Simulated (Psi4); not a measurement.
# CH6O2Si (SMILES C[SiH](O)O): wB97X-D/aug-cc-pVDZ

Aim: the vertical ionisation energy of CH6O2Si at wB97X-D/aug-cc-pVDZ, from 2 runs. 

Program for the calculation: Psi4 1.11.

2 further runs of the same task are left out: 2 set aside as unsound or not needed. Runs told in other sessions of the task aren't counted.

**1. Starting point**

The species is CH6O2Si (10 atoms), meant as a singlet with charge 0. SMILES: `C[SiH](O)O`. The coordinates come from a PBE0-D4/def2-TZVP relaxation. This is one conformer, not always the lowest.

Bond lengths: C1–Si2 1.852 Å, Si2–O3 1.647 Å, Si2–O4 1.646 Å, C1–H5 1.093 Å, C1–H6 1.093 Å, C1–H7 1.092 Å, Si2–H8 1.484 Å, O3–H9 0.958 Å, O4–H10 0.958 Å. Some angles: C1–Si2–O3 105.2°, C1–Si2–O4 112.8°, O3–Si2–O4 112.2°, C1–Si2–H8 113.0°, O3–Si2–H8 110.8°, O4–Si2–H8 103.1°, Si2–C1–H5 111.0°, Si2–C1–H6 110.6°, Si2–C1–H7 110.8°, Si2–O3–H9 117.2°.

**2. A single-point energy at wB97X-D/aug-cc-pVDZ**

ch6o2si.py

```python
import psi4

psi4.set_memory(1600000000)
psi4.set_num_threads(1)
psi4.set_output_file('psi4.out', False)

molecule = psi4.geometry("""
0 1
C     -1.293000     0.347800    -0.146400
Si     0.517500     0.180000     0.206800
O      0.650400    -1.156000     1.160800
O      1.425000     0.058500    -1.161600
H     -1.681100    -0.549800    -0.635600
H     -1.853400     0.489100     0.780800
H     -1.484400     1.203800    -0.797400
H      1.088600     1.369900     0.884700
H      1.521500    -1.366900     1.499800
H      1.192100    -0.627600    -1.788900
symmetry c1
""")

psi4.set_options({
    'puream': True,
    'scf_type': 'pk',
    'dft_radial_points': 99,
    'dft_spherical_points': 590,
})

e_tot, wfn = psi4.energy('wb97x-d/aug-cc-pVDZ', return_wfn=True)
print(f'total energy {e_tot:.8f} hartree = {e_tot * 27.211386:.5f} eV')
```

On the command line:

```console
$ python ch6o2si.py
```

psi4.out:

```text
[...]
  Running in c1 symmetry.
[...]
  Nuclear repulsion =  183.964371714482013
[...]
  Multiplicity = 1
[...]
  Nalpha       = 21
  Nbeta        = 21
[...]
    Number of basis functions: 150
[...]
   @RKS iter   1:  -481.31150899300826   -4.32474e-01   6.60751e-03 DIIS/ADIIS
[...]
   @RKS iter   8:  -481.71767015949013   -2.06673e-07   7.59844e-07 DIIS
[...]
    Orbital Energies [Eh]
    ---------------------
    Doubly Occupied:
       1A    -66.327726     2A    -19.269883     3A    -19.269816
       4A    -10.279387     5A     -5.431566     6A     -3.778070
       7A     -3.776268     8A     -3.774492     9A     -1.119525
      10A     -1.098979    11A     -0.802402    12A     -0.659316
      13A     -0.614203    14A     -0.513620    15A     -0.503051
      16A     -0.485936    17A     -0.472315    18A     -0.465261
      19A     -0.413975    20A     -0.407726    21A     -0.384190
[...]
  @RKS Final Energy:  -481.71767015949013
   => Energetics <=
    Nuclear Repulsion Energy =            183.9643717144820130
    One-Electron Energy =               -1029.5252860367622816
    Two-Electron Energy =                 396.2844289365150985
    DFT Exchange-Correlation Energy =     -32.4383070325554996
    Empirical Dispersion Energy =          -0.0028777411694482
    VV10 Nonlocal Energy =                  0.0000000000000000
    Total Energy =                       -481.7176701594901260
[...]
 Multipole Moments:
 ------------------------------------------------------------------------------------
     Multipole            Electronic (a.u.)      Nuclear  (a.u.)        Total (a.u.)
 ------------------------------------------------------------------------------------
 L = 1.  Multiply by 2.5417464519 to convert [e a0] to [Debye]
 Dipole X            :          3.2762584           -3.3620048           -0.0857463
 Dipole Y            :         -1.3187605            1.0518773           -0.2668832
 Dipole Z            :          0.1944202           -0.3355948           -0.1411746
 Magnitude           :                                                    0.3138620
[...]
```

Standard output:

```text
total energy -481.71767016 hartree = -13108.20547 eV
```

Run time: 44 s. Hardware: 1 thread of AMD EPYC 9R45 (Zen 5), shared host; peak memory 1.4 GiB.

**3. The doublet cation, same level**

calc.py

```python
import psi4

psi4.set_memory(1600000000)
psi4.set_num_threads(1)
psi4.set_output_file('ch6o2si.out', False)

geom = psi4.geometry("""
1 2
C     -1.293000     0.347800    -0.146400
Si     0.517500     0.180000     0.206800
O      0.650400    -1.156000     1.160800
O      1.425000     0.058500    -1.161600
H     -1.681100    -0.549800    -0.635600
H     -1.853400     0.489100     0.780800
H     -1.484400     1.203800    -0.797400
H      1.088600     1.369900     0.884700
H      1.521500    -1.366900     1.499800
H      1.192100    -0.627600    -1.788900
symmetry c1
""")

psi4.set_options({
    'basis': 'aug-cc-pVDZ',
    'reference': 'uks',
    'puream': True,
    'scf_type': 'pk',
    'dft_radial_points': 99,
    'dft_spherical_points': 590,
    'maxiter': 100,
})

e_tot = psi4.energy("wb97x-d")
print('E =', round(e_tot, 9))
```

On the command line:

```console
$ python calc.py
```

ch6o2si.out:

```text
[...]
  Running in c1 symmetry.
[...]
  Nuclear repulsion =  183.964371714482013
[...]
  Multiplicity = 2
[...]
  Nalpha       = 21
  Nbeta        = 20
[...]
    Number of basis functions: 150
[...]
   @UKS iter   1:  -480.94887780986909   -6.98426e-02   6.04777e-03 DIIS/ADIIS
[...]
   @UKS iter  16:  -481.31766521259777   -3.73537e-07   6.81757e-07 DIIS
[...]
   @S^2 Observed:                7.580467661E-01
[...]
    Orbital Energies [Eh]
    ---------------------
    Alpha Occupied:
       1A    -66.590534     2A    -19.530019     3A    -19.512459
       4A    -10.540794     5A     -5.693575     6A     -4.040125
       7A     -4.038066     8A     -4.037300     9A     -1.366810
      10A     -1.340766    11A     -1.055994    12A     -0.903223
      13A     -0.851531    14A     -0.766960    15A     -0.748522
      16A     -0.722013    17A     -0.715186    18A     -0.708187
      19A     -0.668016    20A     -0.654611    21A     -0.646110
    Alpha Virtual:
      22A     -0.114436    23A     -0.100023    24A     -0.090907
      25A     -0.075959    26A     -0.053965    27A     -0.052810
[...]
  @UKS Final Energy:  -481.31766521259777
   => Energetics <=
    Nuclear Repulsion Energy =            183.9643717144820130
    One-Electron Energy =               -1019.1655700012913712
    Two-Electron Energy =                 386.1231891443305244
    DFT Exchange-Correlation Energy =     -32.2367783289494980
    Empirical Dispersion Energy =          -0.0028777411694482
    VV10 Nonlocal Energy =                  0.0000000000000000
    Total Energy =                       -481.3176652125977739
  UHF NO Occupations:
  HONO-2 :   19  A 1.9987907
  HONO-1 :   20  A 1.9981319
[...]
 Multipole Moments:
 ------------------------------------------------------------------------------------
     Multipole            Electronic (a.u.)      Nuclear  (a.u.)        Total (a.u.)
 ------------------------------------------------------------------------------------
 L = 1.  Multiply by 2.5417464519 to convert [e a0] to [Debye]
 Dipole X            :          2.8798811           -3.3620048           -0.4821236
 Dipole Y            :         -0.8371550            1.0518773            0.2147223
 Dipole Z            :          0.2156436           -0.3355948           -0.1199511
 Magnitude           :                                                    0.5412367
[...]
```

The script printed:

```text
E = -481.317665213
```

It took 91 s on 1 thread of AMD EPYC 9R45 (Zen 5), shared host; peak memory 1.4 GiB.

**4. Summary of results**

At wB97X-D/aug-cc-pVDZ:

```
                                          quantity          value
                     singlet CH6O2Si: total energy  -481.71767 Eh
                    singlet CH6O2Si: dipole moment         0.80 D
                      singlet CH6O2Si: HOMO energy      -10.45 eV
                      singlet CH6O2Si: LUMO energy        0.86 eV
                    singlet CH6O2Si: HOMO–LUMO gap       11.32 eV
                singlet CH6O2Si: dispersion energy   -7.56 kJ/mol
                      doublet cation: total energy  -481.31767 Eh
doublet cation: HOMO energy (highest over α and β)      -16.95 eV
 doublet cation: LUMO energy (lowest over α and β)      -11.33 eV
                 doublet cation: dispersion energy   -7.56 kJ/mol
                              doublet cation: ⟨S²⟩          0.758
vertical ionisation energy (to the doublet cation)      10.885 eV
```

Removing an electron at fixed nuclei costs 10.88 eV (1050 kJ/mol). −ε(HOMO) before ionisation, 10.45 eV, is 0.43 eV below this ionisation energy.
